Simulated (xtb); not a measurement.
# doublet [SiH4SeS2]+ at GFN1-xTB


Program for the calculation: xtb 6.7.1.

5 further runs of the same task are left out: 1 that didn't finish, 4 set aside as unsound or not needed.

**1. Starting point**

[SiH4SeS2]+ has 8 atoms, charge +1, and is taken as a doublet. As SMILES of the parent species, `SS[SiH2][SeH]`. Geometry: optimised at GFN2-xTB. This is one conformer, not always the lowest.

Bond lengths: S1–S2 2.061 Å, S2–Si3 2.177 Å, Si3–Se4 2.269 Å, S1–H5 1.336 Å, Si3–H6 1.458 Å, Si3–H7 1.449 Å, Se4–H8 1.443 Å. Angles: S1–S2–Si3 100.5°, S2–Si3–Se4 111.2°, S2–S1–H5 96.9°, S2–Si3–H6 105.9°, S2–Si3–H7 102.6°, Se4–Si3–H6 111.3°, Se4–Si3–H7 109.9°, Si3–Se4–H8 95.3°, H6–Si3–H7 115.6°.

**2. A single-point energy at GFN1-xTB**

Input file input.inp:

```
$scc
   guess=goedecker
   maxiterations=100
$end
```

Input file in.coord:

```
$coord angs
    -1.1883300     0.1511700    -1.7616200  S
    -0.3378100     1.5315600    -0.4895600  S
     1.1088800     0.2778100     0.5460400  Si
     0.1329700    -1.6033700     1.3573800  Se
    -2.4183600     0.1889900    -1.2415900  H
     2.1364700    -0.0419700    -0.4373700  H
     1.5339600     1.1240000     1.6427300  H
    -0.8756700    -1.6852100     0.3281900  H
$end
```

Command:

```sh
xtb in.coord -I input.inp --chrg 1 --uhf 1 --gfn 1 --pop --wbo -P 1 > in.out
```

The log of the run:

```text
* xtb version 6.7.1
[...]
          :  # basis functions                  48          :
[...]
          :  # electrons                        25          :
[...]
          :  Hamiltonian                  GFN1-xTB          :
[...]
          :  net charge                          1          :
          :  unpaired electrons                  1          :
[...]
   *** convergence criteria satisfied after 16 iterations ***
[...]
         ::                     SUMMARY                     ::
         :::::::::::::::::::::::::::::::::::::::::::::::::::::
         :: total energy             -14.330719316153 Eh    ::
         :: gradient norm              0.020369979003 Eh/a0 ::
         :: HOMO-LUMO gap              3.589443162180 eV    ::
         ::.................................................::
         :: SCC energy               -14.383630544362 Eh    ::
         :: -> electrostatic           0.100591743406 Eh    ::
         :: repulsion energy           0.057190026815 Eh    ::
         :: dispersion energy         -0.004278798606 Eh    ::
         :: halogen bond corr.         0.000000000000 Eh    ::
         :: add. restraining           0.000000000000 Eh    ::
         :: total charge               1.000000000000 e     ::
         :::::::::::::::::::::::::::::::::::::::::::::::::::::
[...]
        13        1.0127           -0.6137890             -16.7020 (HOMO)
        14                         -0.4818793             -13.1126 (LUMO)
[...]
     #   Z sym  total        # sym  WBO       # sym  WBO       # sym  WBO
 ---------------------------------------------------------------------------
     1  16 S    2.475 --     2 S    1.176     5 H    0.940     4 Se   0.196
                             3 Si   0.129
     2  16 S    2.425 --     1 S    1.176     3 Si   1.035     4 Se   0.158
     3  14 Si   4.190 --     4 Se   1.180     2 S    1.035     7 H    0.905
                             6 H    0.888     1 S    0.129
     4  34 Se   2.539 --     3 Si   1.180     8 H    0.930     1 S    0.196
                             2 S    0.158
     5   1 H    0.963 --     1 S    0.940
     6   1 H    0.992 --     3 Si   0.888
     7   1 H    0.991 --     3 Si   0.905
     8   1 H    0.999 --     4 Se   0.930
 ---------------------------------------------------------------------------
[...]
          | TOTAL ENERGY              -14.330719316153 Eh   |
          | GRADIENT NORM               0.020369979003 Eh/α |
          | HOMO-LUMO GAP               3.589443162180 eV   |
           -------------------------------------------------
[...]
```

Standard error:

```text
normal termination of xtb
```

Run time: 0.034 s. Hardware: 1 thread of Intel Xeon 6975P-C (Granite Rapids), shared host.

**3. A single-point energy at GFN1-xTB (ddCOSMO aniline)**

Input file xcontrol:

```
$scc
   guess=goedecker
   maxiterations=100
$end
```

Input file coord:

```
$coord angs
    -1.1883300     0.1511700    -1.7616200  S
    -0.3378100     1.5315600    -0.4895600  S
     1.1088800     0.2778100     0.5460400  Si
     0.1329700    -1.6033700     1.3573800  Se
    -2.4183600     0.1889900    -1.2415900  H
     2.1364700    -0.0419700    -0.4373700  H
     1.5339600     1.1240000     1.6427300  H
    -0.8756700    -1.6852100     0.3281900  H
$end
```

Command:

```sh
xtb coord --input xcontrol --gfn 1 --cosmo aniline --pop --wbo --chrg 1 -u 1 --sp > coord.out
```

The log of the run, cut to the lines that bear on the results:

```text
* xtb version 6.7.1
[...]
      * Solvation model:               COSMO
        Solvent                        aniline
[...]
        Solvent mass                       9.3130E+01 g/mol
[...]
          :  # basis functions                  48          :
[...]
          :  # electrons                        25          :
[...]
          :  Hamiltonian                  GFN1-xTB          :
[...]
          :  net charge                          1          :
          :  unpaired electrons                  1          :
[...]
   *** convergence criteria satisfied after 15 iterations ***
[...]
         ::                     SUMMARY                     ::
         :::::::::::::::::::::::::::::::::::::::::::::::::::::
         :: total energy             -14.423826044937 Eh    ::
         :: total w/o Gsasa/hb       -14.408375442045 Eh    ::
         :: gradient norm              0.020436080635 Eh/a0 ::
         :: HOMO-LUMO gap              3.588952696278 eV    ::
         ::.................................................::
         :: SCC energy               -14.476737273147 Eh    ::
         :: -> electrostatic           0.102104731822 Eh    ::
         :: -> Gsolv                  -0.093735142730 Eh    ::
         ::    -> Gelec               -0.078284539837 Eh    ::
         ::    -> Gsasa               -0.015450602893 Eh    ::
         ::    -> Ghb                  0.000000000000 Eh    ::
         ::    -> Gshift               0.000000000000 Eh    ::
         :: repulsion energy           0.057190026815 Eh    ::
         :: dispersion energy         -0.004278798606 Eh    ::
         :: halogen bond corr.         0.000000000000 Eh    ::
[...]
        13        1.0112           -0.4637381             -12.6190 (HOMO)
        14                         -0.3318465              -9.0300 (LUMO)
[...]
          | TOTAL ENERGY              -14.423826044937 Eh   |
          | GRADIENT NORM               0.020436080635 Eh/α |
          | HOMO-LUMO GAP               3.588952696278 eV   |
           -------------------------------------------------
[...]
```

Standard error:

```text
normal termination of xtb
```

It took 0.074 s on 1 thread of Intel Xeon 6975P-C (Granite Rapids), shared host.

**4. Outcome**

Level: GFN1-xTB.

| quantity | value |
| --- | --- |
| gas phase: total energy | -14.33072 Eh |
| gas phase: HOMO energy (partly filled) | -16.70 eV |
| gas phase: LUMO energy | -13.11 eV |
| gas phase: dispersion energy | -11.23 kJ/mol |
| ddCOSMO, aniline: total energy | -14.42383 Eh |
| ddCOSMO, aniline: HOMO energy (partly filled) | -12.62 eV |
| ddCOSMO, aniline: LUMO energy | -9.03 eV |
| ddCOSMO, aniline: dispersion energy | -11.23 kJ/mol |
| ddCOSMO, aniline: solvent term in the energy | -246.1 kJ/mol |
| energy change from gas to solvent at fixed shape | -2.534 eV |

In words: The solvent model (ddCOSMO, aniline) lowers the energy by 2.53 eV (−244 kJ/mol) at the same shape. Mulliken charges (gas phase) run from -0.01 on H6 to +0.43 on Si3.
